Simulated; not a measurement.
# Li3Mn2O6: the cost of one run

Computed with an electronic-structure code (DFT PBE+D3(BJ), scalar-relativistic, plane waves, PAW, unless a step's input says otherwise).

8 further runs of the same task are left out: 8 set aside as unsound or not needed.

### Step 1. The system as given

It takes space group C2/m (No. 12, monoclinic). The conventional cell has a = 4.909 Å, b = 8.492 Å, c = 4.977 Å, α = 90.00°, β = 109.46°, γ = 90.00°. Li (site symmetry 2/m) has 6 O at 2.04 to 2.05 Å as nearest neighbours. Li (site symmetry 2/m) has 6 O at 1.99 to 2.12 Å as nearest neighbours. Li (site symmetry 2) is surrounded by 6 O at 2.03 to 2.14 Å. Mn (site symmetry 2) is surrounded by 6 O at 1.90 to 1.92 Å. O (site symmetry m) is surrounded by 2 Mn at 1.92 Å and 4 Li at 1.99 to 2.08 Å. O (site symmetry 1) is surrounded by 2 Mn at 1.90 to 1.91 Å and 4 Li at 2.03 to 2.14 Å.

Structure file:

```xyz
12
Lattice="2.4547 -4.2461 0.0005 2.4547 4.2461 0.0005 -1.6593 0.0000 4.6927" Properties=species:S:1:pos:R:3 pbc="T T T"
Li    2.4547    0.0000    0.0005
Li   -0.8296    0.0000    2.3463
Li    1.6251    1.3653    2.3469
Li    1.6251   -1.3653    2.3469
Mn    2.4547   -2.8266    0.0005
Mn    2.4547    2.8266    0.0005
O     0.7059    0.0000    1.0766
O     2.5442    0.0000    3.6171
O     3.3255   -1.5102    1.0612
O    -0.0754   -1.5102    3.6326
O    -0.0754    1.5102    3.6326
O     3.3255    1.5102    1.0612
```

It is the result of an earlier relaxation at this level (volume 8.15 Å³/atom; gap on the mesh: 1.48 eV, site moments up to 2.4 μB).

Reference energy of this cell: -12032.7334 eV (12 atoms, 6×6×6 mesh, zero smearing).

### Step 2. Next: 1 of 4 Li taken out

What is left holds 3 Li, 2 Mn, 6 O; the cell stays neutral.

The cell holds 3 Li, 2 Mn, 6 O: a = 4.905 Å, b = 4.905 Å, c = 4.977 Å, α = 99.60°, β = 99.60°, γ = 119.94°.

### Step 3. Quick check of gap, pressure and forces

input.yaml reads:

```yaml
crystal:
  lattice:
    - [2.4546808588, -4.246132418, 0.0005270704]
    - [2.4546808588, 4.246132418, 0.0005270704]
    - [-1.6592501583, 0.0, 4.6926844657]
  atoms:
    - { symbol: Li, position: [0.0, 0.0, 0.5] }
    - { symbol: Li, position: [0.3392253885, 0.6607746115, 0.5] }
    - { symbol: Li, position: [0.6607746115, 0.3392253885, 0.5] }
    - { symbol: Mn, position: [0.8328441676, 0.1671558324, 0.0], spin: 2.66 }
    - { symbol: Mn, position: [0.1671558324, 0.8328441676, 0.0], spin: 2.66 }
    - { symbol: O, position: [0.2213207007, 0.2213207007, 0.2293797671] }
    - { symbol: O, position: [0.7786792993, 0.7786792993, 0.7706202329] }
    - { symbol: O, position: [0.9315837238, 0.5759082252, 0.22596689] }
    - { symbol: O, position: [0.4240917748, 0.0684162762, 0.77403311] }
    - { symbol: O, position: [0.0684162762, 0.4240917748, 0.77403311] }
    - { symbol: O, position: [0.5759082252, 0.9315837238, 0.22596689] }
basis:
  ecutwfc: 420
kpoints:
  mp_grid: { grid: [4, 4, 4] }
hamiltonian:
  xc: pbe
  dispersion: d3bj
scf:
  occupations: { method: gaussian, width: 0.1 }
  lower_state_search: "off"
output:
  forces: true
  stress: true
  eigenvalues: true
  populations: true
magnetization:
  spin_polarized: true
```

On the command line:

```console
dft run input.yaml --threads 2 --pin off --max-ram 5120MiB --backend cpu --events-out ev --progress --plain --runs-dir out
```

What time and memory should one allow on 2 threads of Arm Neoverse V1, shared host?

About 15 s, with a peak of 0.5 GiB.
